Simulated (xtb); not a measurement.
# CH7B2N+ (SMILES B[NH+]BC) at GFN1-xTB, part 2 of 2

xtb 6.7.1. The steps go on from the part before.

## (3) The quartet, same level

Input file xcontrol:

```
$chrg 1
$spin 3
$end
```

Input file mol.coord:

```
$coord
      0.538742020870     -1.063065431408      3.222285398667  b
      1.292553771983     -1.417596949649      0.728130373080  n
      0.462472674480     -0.568618590900     -1.625523515142  b
     -1.293139587081      1.817406305836     -1.941618004008  c
      1.122138270064     -2.365011142230      4.914327273396  h
     -0.777546711239      0.666638684984      3.703749820699  h
      2.755749813019     -2.675474247245      0.593619667529  h
      1.012288490440     -1.549783292067     -3.543482148070  h
     -1.799302729562      2.470249990111     -0.047205358593  h
     -0.348919031651      3.337558692269     -2.959084344029  h
     -2.965018084060      1.347695980299     -3.045199163528  h
$end
```

Run with:

```console
$ xtb mol.coord -I xcontrol --grad --json --gfn 1 -P 1 > xtb.out
```

The program printed:

```text
* xtb version 6.7.1
   ID    Z sym.   atoms
    1    5 b      1, 3
    2    7 n      2
    3    6 c      4
    4    1 h      5-11

           -------------------------------------------------
          |                Calculation Setup                |
           -------------------------------------------------

          program call               : xtb mol.coord -I xcontrol --grad --json --gfn 1 -P 1
          coordinate file            : mol.coord
          omp threads                :                     1

           -------------------------------------------------
          |                 G F N 1 - x T B                 |
           -------------------------------------------------

      * Hamiltonian:
        H0-scaling (s, p, d)           1.850000    2.250000    2.000000
        zeta-weighting                 0.000000
      * Dispersion:
        s8                             2.400000
        a1                             0.630000
        a2                             5.000000
        s9                             0.000000
      * Repulsion:
        kExp                           1.500000
        rExp                           1.000000
      * Coulomb:
        alpha                          2.000000
        third order                    atomic
        anisotropic                    false
      * Halogen bond correction:
        rad-scale                      1.300000
        damping                        0.440000

          ...................................................
          :                      SETUP                      :
          :.................................................:
          :  # basis functions                  30          :
          :  # atomic orbitals                  30          :
          :  # shells                           22          :
          :  # electrons                        21          :
          :  # halogen bonds                     0          :
          :  max. iterations                   250          :
          :  Hamiltonian                  GFN1-xTB          :
          :  restarted?                      false          :
          :  GBSA solvation                  false          :
          :  PC potential                    false          :
          :  electronic temp.          300.0000000     K    :
          :  accuracy                    1.0000000          :
          :  -> integral cutoff          0.2500000E+02      :
          :  -> integral neglect         0.1000000E-07      :
          :  -> SCF convergence          0.1000000E-05 Eh   :
          :  -> wf. convergence          0.2000000E-04 e    :
          :  Broyden damping             0.4000000          :
          :  net charge                          1          :
          :  unpaired electrons                  3          :
          ...................................................

 iter      E             dE          RMSdq      gap      omega  full diag
   1    -11.2991273 -0.112991E+02  0.782E+00    2.00       0.0  T
   2    -11.3253736 -0.262463E-01  0.488E+00    1.80       1.0  T
   3    -11.2321618  0.932118E-01  0.332E+00    2.43       1.0  T
   4    -11.3390204 -0.106859E+00  0.910E-01    1.95       1.0  T
   5    -11.3514192 -0.123988E-01  0.291E-01    1.93       1.0  T
   6    -11.3515073 -0.880433E-04  0.185E-01    1.95       1.0  T
   7    -11.3518526 -0.345357E-03  0.661E-02    1.94       1.0  T
   8    -11.3518953 -0.427017E-04  0.169E-02    1.94       1.8  T
   9    -11.3518964 -0.101172E-05  0.246E-03    1.94      12.3  T
  10    -11.3518964 -0.337442E-07  0.263E-04    1.94     114.8  T
  11    -11.3518964 -0.124935E-09  0.172E-04    1.94     175.6  T
  12    -11.3518964 -0.277931E-09  0.287E-05    1.94    1052.0  T

   *** convergence criteria satisfied after 12 iterations ***

         #    Occupation            Energy/Eh            Energy/eV
      -------------------------------------------------------------
         1        2.0000           -0.9737601             -26.4974
       ...           ...                  ...                  ...
         6        2.0000           -0.7163484             -19.4928
         7        2.0000           -0.7133923             -19.4124
         8        2.0000           -0.6904786             -18.7889
         9        2.0000           -0.6832897             -18.5933
        10        1.0000           -0.6613925             -17.9974
        11        1.0000           -0.6425906             -17.4858
        12        1.0000           -0.4692405             -12.7687 (HOMO)
        13                         -0.3981018             -10.8329 (LUMO)
        14                         -0.3206072              -8.7242
        15                         -0.2984540              -8.1213
        16                         -0.2937707              -7.9939
        17                         -0.2798974              -7.6164
       ...                                ...                  ...
        30                          0.4256815              11.5834
      -------------------------------------------------------------
                  HL-Gap            0.0711387 Eh            1.9358 eV
             Fermi-level           -0.5530060 Eh          -15.0481 eV

 SCC (total)                   0 d,  0 h,  0 min,  0.008 sec
 SCC setup                      ...        0 min,  0.000 sec (  1.039%)
 Dispersion                     ...        0 min,  0.000 sec (  0.442%)
 classical contributions        ...        0 min,  0.000 sec (  0.234%)
 integral evaluation            ...        0 min,  0.002 sec ( 21.707%)
 iterations                     ...        0 min,  0.003 sec ( 33.298%)
 molecular gradient             ...        0 min,  0.003 sec ( 41.006%)
 printout                       ...        0 min,  0.000 sec (  2.134%)

         :::::::::::::::::::::::::::::::::::::::::::::::::::::
         ::                     SUMMARY                     ::
         :::::::::::::::::::::::::::::::::::::::::::::::::::::
         :: total energy             -11.181965506765 Eh    ::
         :: gradient norm              0.048237497721 Eh/a0 ::
         :: HOMO-LUMO gap              1.935783738419 eV    ::
         ::.................................................::
         :: SCC energy               -11.351896385576 Eh    ::
         :: -> electrostatic           0.108579400826 Eh    ::
         :: repulsion energy           0.172777969480 Eh    ::
         :: dispersion energy         -0.002847090669 Eh    ::
         :: halogen bond corr.         0.000000000000 Eh    ::
         :: add. restraining           0.000000000000 Eh    ::
         :: total charge               1.000000000000 e     ::
         :::::::::::::::::::::::::::::::::::::::::::::::::::::

           -------------------------------------------------
          |                Property Printout                |
           -------------------------------------------------

    * Orbital Energies and Occupations

         #    Occupation            Energy/Eh            Energy/eV
      -------------------------------------------------------------
         1        2.0000           -0.9737601             -26.4974
         2        2.0000           -0.8276603             -22.5218
         3        2.0000           -0.7966704             -21.6785
         4        2.0000           -0.7809310             -21.2502
         5        2.0000           -0.7384174             -20.0934
         6        2.0000           -0.7163484             -19.4928
         7        2.0000           -0.7133923             -19.4124
         8        2.0000           -0.6904786             -18.7889
         9        2.0000           -0.6832897             -18.5933
        10        1.0000           -0.6613925             -17.9974
        11        1.0000           -0.6425906             -17.4858
        12        1.0000           -0.4692405             -12.7687 (HOMO)
        13                         -0.3981018             -10.8329 (LUMO)
        14                         -0.3206072              -8.7242
        15                         -0.2984540              -8.1213
        16                         -0.2937707              -7.9939
        17                         -0.2798974              -7.6164
        18                         -0.2696846              -7.3385
        19                         -0.2388279              -6.4988
        20                         -0.2322890              -6.3209
        21                         -0.0556822              -1.5152
        22                         -0.0186610              -0.5078
        23                          0.0487491               1.3265
       ...                                ...                  ...
        30                          0.4256815              11.5834
      -------------------------------------------------------------
                  HL-Gap            0.0711387 Eh            1.9358 eV
             Fermi-level           -0.5530060 Eh          -15.0481 eV

  Mulliken/CM5 charges         n(s)   n(p)   n(d)
     1b     0.20774 -0.01186   0.889  1.903  0.000
     2n    -0.32006 -0.54312   1.491  3.829  0.000
     3b     0.24819  0.05067   0.915  1.837  0.000
     4c    -0.07934 -0.16071   1.065  3.014  0.000
     5h     0.13789  0.25186   0.862  0.000  0.000
     6h     0.10540  0.22021   0.895  0.000  0.000
     7h     0.27576  0.47949   0.724  0.000  0.000
     8h     0.13596  0.25093   0.864  0.000  0.000
     9h     0.10245  0.16351   0.898  0.000  0.000
    10h     0.09269  0.14903   0.907  0.000  0.000
    11h     0.09332  0.14999   0.907  0.000  0.000

Wiberg/Mayer (AO) data.
largest (>0.10) Wiberg bond orders for each atom

 ---------------------------------------------------------------------------
     #   Z sym  total        # sym  WBO       # sym  WBO       # sym  WBO
 ---------------------------------------------------------------------------
     1   5 b    3.133 --     2 n    1.227     6 h    0.736     5 h    0.723
                             3 b    0.358
     2   7 n    3.450 --     1 b    1.227     3 b    1.191     7 h    0.856
     3   5 b    3.223 --     2 n    1.191     4 c    0.844     8 h    0.713
                             1 b    0.358
     4   6 c    3.885 --    10 h    0.960    11 h    0.958     9 h    0.923
                             3 b    0.844     8 h    0.112
     5   1 h    0.912 --     1 b    0.723     6 h    0.102
     6   1 h    0.928 --     1 b    0.736     5 h    0.102
     7   1 h    0.931 --     2 n    0.856
     8   1 h    0.901 --     3 b    0.713     4 c    0.112
     9   1 h    0.992 --     4 c    0.923
    10   1 h    0.998 --     4 c    0.960
    11   1 h    0.997 --     4 c    0.958
 ---------------------------------------------------------------------------

Topologies differ in total number of bonds
Writing topology from bond orders to xtbtopo.mol

 dipole moment from electron density (au)
     X       Y       Z
   0.6071  -0.7188   0.3134  total (Debye):    2.521

           -------------------------------------------------
          | TOTAL ENERGY              -11.181965506765 Eh   |
          | GRADIENT NORM               0.048237497721 Eh/α |
          | HOMO-LUMO GAP               1.935783738419 eV   |
           -------------------------------------------------

------------------------------------------------------------------------
------------------------------------------------------------------------
 total:
 * wall-time:     0 d,  0 h,  0 min,  0.014 sec
 *  cpu-time:     0 d,  0 h,  0 min,  0.014 sec
 * ratio c/w:     1.000 speedup
 SCF:
 * wall-time:     0 d,  0 h,  0 min,  0.008 sec
 *  cpu-time:     0 d,  0 h,  0 min,  0.008 sec
 * ratio c/w:     1.000 speedup
```

Standard error:

```text
normal termination of xtb
```

Run time: 0.043 s. Hardware: 1 thread of Intel Xeon Platinum 8375C at 2.90GHz (Ice Lake), shared host.

## (4) Results

The summary covers parts 1 to 2.

At GFN1-xTB:

```
                                        quantity         value
                           doublet: total energy  -11.36538 Eh
            doublet: HOMO energy (partly filled)     -17.67 eV
                            doublet: LUMO energy     -13.38 eV
                      doublet: dispersion energy  -7.48 kJ/mol
               doublet: largest force on an atom    0.827 eV/Å
                           quartet: total energy  -11.18197 Eh
            quartet: HOMO energy (partly filled)     -12.77 eV
                            quartet: LUMO energy     -10.83 eV
                      quartet: dispersion energy  -7.48 kJ/mol
               quartet: largest force on an atom    1.747 eV/Å
vertical energy of the quartet above the doublet      4.991 eV
```

The method runs without spin polarisation, so open shells lack the exchange term that lowers high spin: such gaps come out too high and can have the wrong sign. The largest force (doublet) is 0.83 eV/Å: the shape isn't a stationary point for this species at this level. At this shape the quartet lies 4.99 eV (115 kcal/mol) above the doublet. Mulliken charges (quartet) run from -0.32 on N2 to +0.28 on H7.
